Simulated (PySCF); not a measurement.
**SbH2Cl (SMILES [Cl][SbH2]) at B3LYP/STO-6G**

Aim: the vertical ionisation energy of SbH2Cl at B3LYP/STO-6G, from 2 runs. 

The calculation is run with PySCF 2.14.0.

7 further runs of the same task are left out: 7 set aside as unsound or not needed.

### Step 1. The structure to begin with

SbH2Cl: 4 atoms, total charge 0, spin state singlet. SMILES: `[Cl][SbH2]`. Geometry: relaxed at PBE0-D4/def2-TZVP.

Bond lengths: Cl1–Sb2 2.356 Å, Sb2–H3 1.712 Å, Sb2–H4 1.713 Å. Angles: Cl1–Sb2–H3 94.4°, Cl1–Sb2–H4 94.4°, H3–Sb2–H4 90.3°.

### Step 2. The energy at B3LYP/STO-6G

run.py

```python
# [Cl][SbH2]
from pyscf import gto, dft

mol = gto.M(
    atom=[
    ('Cl', (-1.784500, 0.288700, -0.631500)),
    ('Sb', (0.502100, -0.275300, -0.577600)),
    ('H', (0.379700, -1.183700, 0.868900)),
    ('H', (0.958300, 1.110000, 0.319900)),
],
    max_memory=1860,
    basis='sto-6g',
    charge=0,
    verbose=3,
)

ks = dft.RKS(mol)
ks.xc = 'b3lyp'
ks.conv_tol = 1e-10
ks.grids.level = 5
ks.kernel()
if not ks.converged:
    ks = ks.newton().run(ks.mo_coeff, ks.mo_occ)

e_tot = ks.e_tot
print('E(%s) = %.9f' % ('B3LYP', e_tot))
```

The run is started by

```
$ OMP_NUM_THREADS=1 python run.py
```

The log of the run:

```text
converged SCF energy = -6745.73251888817
E(B3LYP) = -6745.732518888
```

Run time: 7.5 s. Hardware: 1 thread of Arm Neoverse V1, shared host; peak memory 0.28 GiB.

### Step 3. The doublet cation

input.xyz

```xyz
4
ClH2Sb
Cl    -1.784500     0.288700    -0.631500
Sb     0.502100    -0.275300    -0.577600
H      0.379700    -1.183700     0.868900
H      0.958300     1.110000     0.319900
```

run.py

```python
from pyscf import gto, dft

mol = gto.M(
    atom='input.xyz',
    basis='sto-6g',
    max_memory=1860,
    verbose=3,
    charge=1,
    spin=1,
)

calc0 = dft.UKS(mol, xc='b3lyp')
calc0.grids.level = 5
calc0.conv_tol = 1e-10
calc0.kernel()
if not calc0.converged:
    calc0 = calc0.newton().run(calc0.mo_coeff, calc0.mo_occ)

etot = calc0.e_tot
print(f'total energy: {etot:.8f} hartree')
```

The run is started by

```
$ OMP_NUM_THREADS=1 python run.py
```

The log of the run:

```text
WARN: HOMO -0.522820166266128 >= LUMO -0.52282016626616

converged SCF energy = -6745.44007741679  <S^2> = 0.75176197  2S+1 = 2.0017612
total energy: -6745.44007742 hartree
```

Run time: 17 s. Hardware: 1 thread of Arm Neoverse V1, shared host; peak memory 0.29 GiB.

### Step 4. Outcome

At B3LYP/STO-6G:

| quantity | value |
| --- | --- |
| singlet SbH2Cl: total energy | -6745.73252 Eh |
| singlet SbH2Cl: dipole moment | 2.52 D |
| singlet SbH2Cl: HOMO energy | -4.90 eV |
| singlet SbH2Cl: LUMO energy | 1.21 eV |
| singlet SbH2Cl: HOMO–LUMO gap | 6.11 eV |
| doublet cation: total energy | -6745.44008 Eh |
| doublet cation: HOMO energy (highest over α and β) | -13.43 eV |
| doublet cation: LUMO energy (lowest over α and β) | -10.97 eV |
| doublet cation: ⟨S²⟩ | 0.752 |
| vertical ionisation energy (to the doublet cation) | 7.958 eV |

In words: The vertical ionisation energy comes to 7.96 eV (768 kJ/mol). −ε(HOMO) before ionisation, 4.90 eV, is 3.06 eV below this ionisation energy. In a minimal basis such a difference can be off by several eV, whatever the method. Relativity is left out (singlet SbH2Cl) although the molecule holds a heavy atom. Mulliken charges (doublet cation) run from -0.05 on Cl1 to +0.99 on Sb2; they depend strongly on the basis. Relativity is left out (doublet cation) although the molecule holds a heavy atom.
